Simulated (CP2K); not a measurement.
# AM1 run of C3H9NSi (SMILES C=CC(N)[SiH3]), part 2 of 2

CP2K 2026.2.

**3. The distorted shape**

molecule.xyz reads:

```xyz
14

C     -1.637366     0.146914     1.433547
C     -0.987730    -0.255006     0.370903
C      0.454787     0.012678     0.126783
N      1.218162    -1.306528     0.220647
Si     0.881865     0.810354    -1.480123
H     -1.264098     0.813542     2.270137
H     -2.666026     0.008868     1.523841
H     -1.502213    -0.831428    -0.386493
H      0.920126     0.603488     1.009856
H      0.901644    -1.757966     1.180650
H      0.684626    -1.939114    -0.509855
H      2.422382     1.085345    -1.612715
H      0.186896     2.325144    -1.484643
H      0.408045     0.039061    -2.628838
```

run.inp reads:

```
&FORCE_EVAL
  METHOD QS
  &DFT
    CHARGE 0
    MULTIPLICITY 1
    &QS
      METHOD AM1
      EPS_DEFAULT 1.0E-10
      &SE
        &COULOMB
          CUTOFF [angstrom] 50
          RC_RANGE [angstrom] 0
        &END COULOMB
        &EXCHANGE
          CUTOFF [angstrom] 50
          RC_RANGE [angstrom] 0
        &END EXCHANGE
      &END SE
    &END QS
    &POISSON
      PERIODIC NONE
      POISSON_SOLVER ANALYTIC
    &END POISSON
    &SCF
      SCF_GUESS ATOMIC
      EPS_SCF 1.0E-07
      MAX_SCF 50
      &OT ON
        MINIMIZER DIIS
        PRECONDITIONER FULL_ALL
      &END OT
      &OUTER_SCF
        EPS_SCF 1.0E-07
        MAX_SCF 8
      &END OUTER_SCF
    &END SCF
    &PRINT
      &MOMENTS
        PERIODIC F
        REFERENCE COM
        MAX_MOMENT 1
      &END MOMENTS
      &MO_CUBES
        NLUMO 3
        NHOMO -1
        WRITE_CUBE F
      &END MO_CUBES
      &HIRSHFELD OFF
      &END HIRSHFELD
    &END PRINT
  &END DFT
  &SUBSYS
    &CELL
      ABC [angstrom] 21.1 20.3 20.9
      PERIODIC NONE
    &END CELL
    &TOPOLOGY
      COORD_FILE_NAME molecule.xyz
      COORD_FILE_FORMAT XYZ
      &CENTER_COORDINATES
      &END CENTER_COORDINATES
    &END TOPOLOGY
  &END SUBSYS
  &PRINT
    &FORCES ON
    &END FORCES
  &END PRINT
&END FORCE_EVAL

&GLOBAL
  PROJECT_NAME run
  RUN_TYPE ENERGY_FORCE
  PRINT_LEVEL MEDIUM
&END GLOBAL
```

On the command line:

```console
$ OMP_NUM_THREADS=1 cp2k.psmp run.inp > run.out
```

Standard output:

```text
CP2K| version string:                                       CP2K version 2026.2
 CP2K| Input file name                                                   run.inp

 GLOBAL| Basis set file name                                           BASIS_SET
 GLOBAL| Potential file name                                           POTENTIAL
 GLOBAL| Coordinate file name                                       molecule.xyz
 GLOBAL| Method name                                                        CP2K
 GLOBAL| Project name                                                        run
 GLOBAL| Run type                                                   ENERGY_FORCE
 GLOBAL| FFT library                                                       FFTW3
 GLOBAL| Diagonalization library                                       ScaLAPACK
 GLOBAL| Global print level                                               MEDIUM
 GLOBAL| Total number of message passing processes                             1
 GLOBAL| Number of threads for this process                                    1
 GLOBAL| CPU model name                                                  UNKNOWN

 CELL| Volume [angstrom^3]:                                          8952.097000
 CELL| Vector a [angstrom]:      21.100     0.000     0.000   |a| =    21.100000
 CELL| Vector b [angstrom]:       0.000    20.300     0.000   |b| =    20.300000
 CELL| Vector c [angstrom]:       0.000     0.000    20.900   |c| =    20.900000
 CELL| Angle (b,c), alpha [degree]:                                    90.000000
 CELL| Angle (a,c), beta  [degree]:                                    90.000000
 CELL| Angle (a,b), gamma [degree]:                                    90.000000
 CELL| Numerically orthorhombic:                                             YES
 CELL| Periodicity                                                          NONE

 GENERATE|  Preliminary Number of Bonds generated:                             0
 GENERATE|  Achieved consistency in connectivity generation.

                                   2008 - 2015

 SEMIEMPIRICAL|                             Coulomb Integral cutoff/taper values
 SEMIEMPIRICAL| Cutoff [a.u.]                                             94.486
 SEMIEMPIRICAL| Taper  [a.u.]                                             94.486
 SEMIEMPIRICAL| Range  [a.u.]                                              0.000

 SEMIEMPIRICAL|                            Exchange Integral cutoff/taper values
 SEMIEMPIRICAL| Cutoff [a.u.]                                             94.486
 SEMIEMPIRICAL| Taper  [a.u.]                                             94.486
 SEMIEMPIRICAL| Range  [a.u.]                                              0.000

 ATOMIC KIND INFORMATION

  1. Atomic kind: C                                     Number of atoms:       3

     Orbital Basis Set                                             Carbon_STO-6G

       Number of orbital shell sets:                                           2
       Number of orbital shells:                                               2
       Number of primitive Cartesian functions:                               12
       Number of Cartesian basis functions:                                    4
       Number of spherical basis functions:                                    4
       Norm type:                                                              2

     AE Potential information for                                         Carbon
       Gaussian exponent of the core charge distribution:               3.373250
       Electronic configuration (s p d ...):                       2   2   0   0

  2. Atomic kind: N                                     Number of atoms:       1

     Orbital Basis Set                                           Nitrogen_STO-6G

       Number of orbital shell sets:                                           2
       Number of orbital shells:                                               2
       Number of primitive Cartesian functions:                               12
       Number of Cartesian basis functions:                                    4
       Number of spherical basis functions:                                    4
       Norm type:                                                              2

     AE Potential information for                                       Nitrogen
       Gaussian exponent of the core charge distribution:               3.555556
       Electronic configuration (s p d ...):                       2   3   0   0

  3. Atomic kind: Si                                    Number of atoms:       1

     Orbital Basis Set                                            Silicon_STO-6G

       Number of orbital shell sets:                                           2
       Number of orbital shells:                                               2
       Number of primitive Cartesian functions:                               12
       Number of Cartesian basis functions:                                    4
       Number of spherical basis functions:                                    4
       Norm type:                                                              2

     AE Potential information for                                        Silicon
       Gaussian exponent of the core charge distribution:               1.623245
       Electronic configuration (s p d ...):                       2   2   0   0

  4. Atomic kind: H                                     Number of atoms:       9

     Orbital Basis Set                                           Hydrogen_STO-6G

       Number of orbital shell sets:                                           1
       Number of orbital shells:                                               1
       Number of primitive Cartesian functions:                                6
       Number of Cartesian basis functions:                                    1
       Number of spherical basis functions:                                    1
       Norm type:                                                              2

     AE Potential information for                                       Hydrogen
       Gaussian exponent of the core charge distribution:              12.500000
       Electronic configuration (s p d ...):                       1   0   0   0

 MOLECULE KIND INFORMATION

 All atoms are their own molecule, skipping detailed information

 TOTAL NUMBERS AND MAXIMUM NUMBERS

  Total number of            - Atomic kinds:                                   4
                             - Atoms:                                         14
                             - Shell sets:                                    19
                             - Shells:                                        19
                             - Primitive Cartesian functions:                114
                             - Cartesian basis functions:                     29
                             - Spherical basis functions:                     29

  Maximum angular momentum of the orbital basis functions:                     1

 MODULE QUICKSTEP: ATOMIC COORDINATES IN ANGSTROM

   Atom Kind Element         X             Y             Z       Z(eff)     Mass
      1    1 C     6      9.034456     10.103899     12.062897   4.0000  12.0107
      2    1 C     6      9.684092      9.701979     11.000253   4.0000  12.0107
      3    1 C     6     11.126609      9.969663     10.756133   4.0000  12.0107
[... 10 lines of this table left out ...]
     14    4 H     1     11.079867      9.996046      8.000512   1.0000   1.0079

 SCF PARAMETERS         Density guess:                                    ATOMIC
                        --------------------------------------------------------
                        max_scf:                                              50
                        max_scf_history:                                       0
                        max_diis:                                              4
                        --------------------------------------------------------
                        eps_scf:                                        1.00E-07
                        eps_scf_history:                                0.00E+00
                        eps_diis:                                       0.00E+00
                        eps_eigval:                                     1.00E-05
                        --------------------------------------------------------
                        level_shift [a.u.]:                             0.000000
                        --------------------------------------------------------
                        Outer loop SCF in use
                        No variables optimised in outer loop
                        eps_scf                                         1.00E-07
                        max_scf                                                8
                        No outer loop optimization
                        step_size                                       5.00E-01

 PW_GRID| Information for grid number                                          1
 PW_GRID| Cutoff [a.u.]                                                      1.0
 PW_GRID| spherical cutoff:                                                   NO
 PW_GRID|   Bounds   1             -9       8                Points:          18
 PW_GRID|   Bounds   2             -9       8                Points:          18
 PW_GRID|   Bounds   3             -9       8                Points:          18
 PW_GRID| Volume element (a.u.^3)   10.36         Volume (a.u.^3)     60411.7458
 PW_GRID| Grid span                                                    FULLSPACE

 POISSON| Solver                                                        ANALYTIC
 POISSON| Periodicity                                                       NONE

 Extrapolation method: initial_guess

 Number of electrons:                                                         30
 Number of occupied orbitals:                                                 15
 Number of molecular orbitals:                                                15

 Number of orbital functions:                                                 29
 Number of independent orbital functions:                                     29

 SCF WAVEFUNCTION OPTIMIZATION

  ----------------------------------- OT ---------------------------------------
  Minimizer      : DIIS                : direct inversion
                                         in the iterative subspace
                                         using   7 DIIS vectors
                                         safer DIIS on
  Preconditioner : FULL_ALL            : diagonalization, state selective
  Precond_solver : DEFAULT
  stepsize       :    0.15000000                  energy_gap     :    0.08000000
  eps_taylor     :   0.10000E-15                  max_taylor     :             4
  ----------------------------------- OT ---------------------------------------

  Step     Update method      Time    Convergence         Total energy    Change
  ------------------------------------------------------------------------------
     1 OT DIIS     0.15E+00    0.0     0.35294944       -22.3328100547 -2.23E+01
     2 OT DIIS     0.15E+00    0.0     0.31050492       -23.8570900661 -1.52E+00
     3 OT DIIS     0.15E+00    0.0     0.32072567       -25.8464498924 -1.99E+00
[... 46 lines of this table left out ...]
    50 OT SD       0.15E+00    0.0     0.00267594       -29.2928460477 -2.48E-06

  Leaving inner SCF loop after reaching    50 steps.

  Core-core repulsion energy [eV]:                           2202.29629739711345
  Core Hamiltonian energy [eV]:                             -1213.10415329424245
  Two-electron integral energy [eV]:                        -3572.58204431511513
  Electronic energy [eV]:                                   -2999.39517545180024

  Total energy [eV]:                                         -797.09887805468657

  Atomic reference energy [eV]:                               798.59076925659042
  Heat of formation [kcal/mol]:                                34.40383114730135

  outer SCF iter =    1 RMS gradient =   0.27E-02 energy =        -29.2928460477

  ----------------------------------- OT ---------------------------------------
  Minimizer      : DIIS                : direct inversion
                                         in the iterative subspace
                                         using   7 DIIS vectors
                                         safer DIIS on
  Preconditioner : FULL_ALL            : diagonalization, state selective
  Precond_solver : DEFAULT
  stepsize       :    0.15000000                  energy_gap     :    0.08000000
  eps_taylor     :   0.10000E-15                  max_taylor     :             4
  ----------------------------------- OT ---------------------------------------

  Step     Update method      Time    Convergence         Total energy    Change
  ------------------------------------------------------------------------------
     1 OT DIIS     0.15E+00    0.0     0.00646708       -29.2923064128  5.40E-04
     2 OT DIIS     0.15E+00    0.0     0.00378339       -29.2944625801 -2.16E-03
     3 OT DIIS     0.15E+00    0.0     0.00070713       -29.2956203922 -1.16E-03
[... 7 lines of this table left out ...]
    11 OT DIIS     0.15E+00    0.0     0.00000005       -29.2956679863 -4.01E-12

  *** SCF run converged in    11 steps ***

  Core-core repulsion energy [eV]:                           2202.29629739711345
  Core Hamiltonian energy [eV]:                             -1211.86332331608605
  Two-electron integral energy [eV]:                        -3575.21728197984385
  Electronic energy [eV]:                                   -2999.47196430600798

  Total energy [eV]:                                         -797.17566690889441

  Atomic reference energy [eV]:                               798.59076925659042
  Heat of formation [kcal/mol]:                                32.63303796158460

  outer SCF iter =    2 RMS gradient =   0.46E-07 energy =        -29.2956679863
  outer SCF loop converged in   2 iterations or   61 steps

 POPULATION ANALYSIS

  # Atom   Element   Kind        Atomic population                    Net charge
       1      C         1                 4.204412                     -0.204412
       2      C         1                 4.177701                     -0.177701
       3      C         1                 4.347214                     -0.347214
[... 10 lines of this table left out ...]
      14      H         4                 1.171538                     -0.171538
 # Total charge                          30.000000                      0.000000

 SE_DIPOLE| Dipole type                                             non-periodic
 SE_DIPOLE| Moment [a.u.]           0.62033967       0.04205701      -0.12081017
 SE_DIPOLE| Moment [Debye]          1.57674601       0.10689825      -0.30706879
 SE_DIPOLE| Derivative [a.u.]       0.00000000       0.00000000       0.00000000

 *** WARNING in qs_scf_post_se.F:140 :: Printing of MO cube files not ***
 *** implemented for Semi-Empirical method.                           ***

 ENERGY| Total FORCE_EVAL ( QS ) energy [hartree]            -29.295667986280158

 FORCES| Atomic forces [hartree/bohr]
 FORCES|   Atom     x               y               z               |f|
 FORCES|      1  1.78363378E-02  3.90826609E-02  3.44391968E-02   5.50603996E-02
 FORCES|      2  2.54577844E-02  1.13739984E-02 -1.51559520E-02   3.17359340E-02
 FORCES|      3  4.01377152E-02 -4.55245887E-02  2.47570408E-02   6.55472000E-02
[... 11 lines of this table left out ...]
 FORCES| Sum     4.05925293E-16  1.37390099E-15  1.90125693E-15
 FORCES| Total atomic force                                       2.38057917E-15

 MEMORY| Estimated peak process memory [MiB]                                 139

 -------------------------------------------------------------------------------
 ----                             MULTIGRID INFO                            ----
 -------------------------------------------------------------------------------
 total grid count     :          1806              cutoff [a.u.]            1.00

 -------------------------------------------------------------------------------
 -                                                                             -
 -                                T I M I N G                                  -
 -                                                                             -
 -------------------------------------------------------------------------------
 SUBROUTINE                       CALLS  ASD         SELF TIME        TOTAL TIME
                                MAXIMUM       AVERAGE  MAXIMUM  AVERAGE  MAXIMUM
 CP2K                                 1  1.0    0.004    0.004    0.755    0.755
 qs_forces                            1  2.0    0.000    0.000    0.741    0.741
 qs_energies                          1  3.0    0.000    0.000    0.737    0.737
 scf_env_do_scf                       1  4.0    0.000    0.000    0.732    0.732
 scf_env_do_scf_inner_loop           61  5.0    0.005    0.005    0.716    0.716
 qs_scf_new_mos                      61  6.0    0.000    0.000    0.640    0.640
 qs_scf_loop_do_ot                   61  7.0    0.000    0.000    0.639    0.639
 ot_scf_mini                         61  8.0    0.001    0.001    0.609    0.609
 dbcsr_multiply_generic            1373 11.3    0.035    0.035    0.550    0.550
 ot_mini                             61  9.0    0.000    0.000    0.416    0.416
 qs_ot_get_derivative                61 10.0    0.000    0.000    0.320    0.320
 make_m2s                          2746 12.3    0.016    0.016    0.223    0.223
 qs_ot_get_derivative_diag           49 11.0    0.001    0.001    0.195    0.195
 multiply_cannon                   1373 12.3    0.090    0.090    0.159    0.159
 qs_ot_get_p                         63  8.9    0.000    0.000    0.144    0.144
 -------------------------------------------------------------------------------

 -------------------------------------------------------------------------------
```

Run time: 1.1 s. Hardware: 1 thread of Arm Neoverse N1, shared host; peak memory 0.14 GiB.

**4. Summary of results**

What follows sums up all 2 parts.

Level: AM1.

| quantity | value |
| --- | --- |
| first shape: total energy | -29.32169 Eh |
| first shape: dipole moment | 1.49 D |
| first shape: heat of formation at this unrelaxed shape | 16.3 kcal/mol |
| first shape: largest force on an atom | 2.917 eV/Å |
| distorted shape: total energy | -29.29567 Eh |
| distorted shape: dipole moment | 1.61 D |
| distorted shape: heat of formation at this unrelaxed shape | 32.6 kcal/mol |
| distorted shape: largest force on an atom | 3.948 eV/Å |
| energy change with the atoms displaced | 0.708 eV |

In words: With the atoms displaced the energy rises by 0.71 eV (68.3 kJ/mol). The first shape isn't relaxed at this level, so the change isn't measured from a minimum. The largest force (first shape) is 2.92 eV/Å: the shape isn't a stationary point for this species at this level.
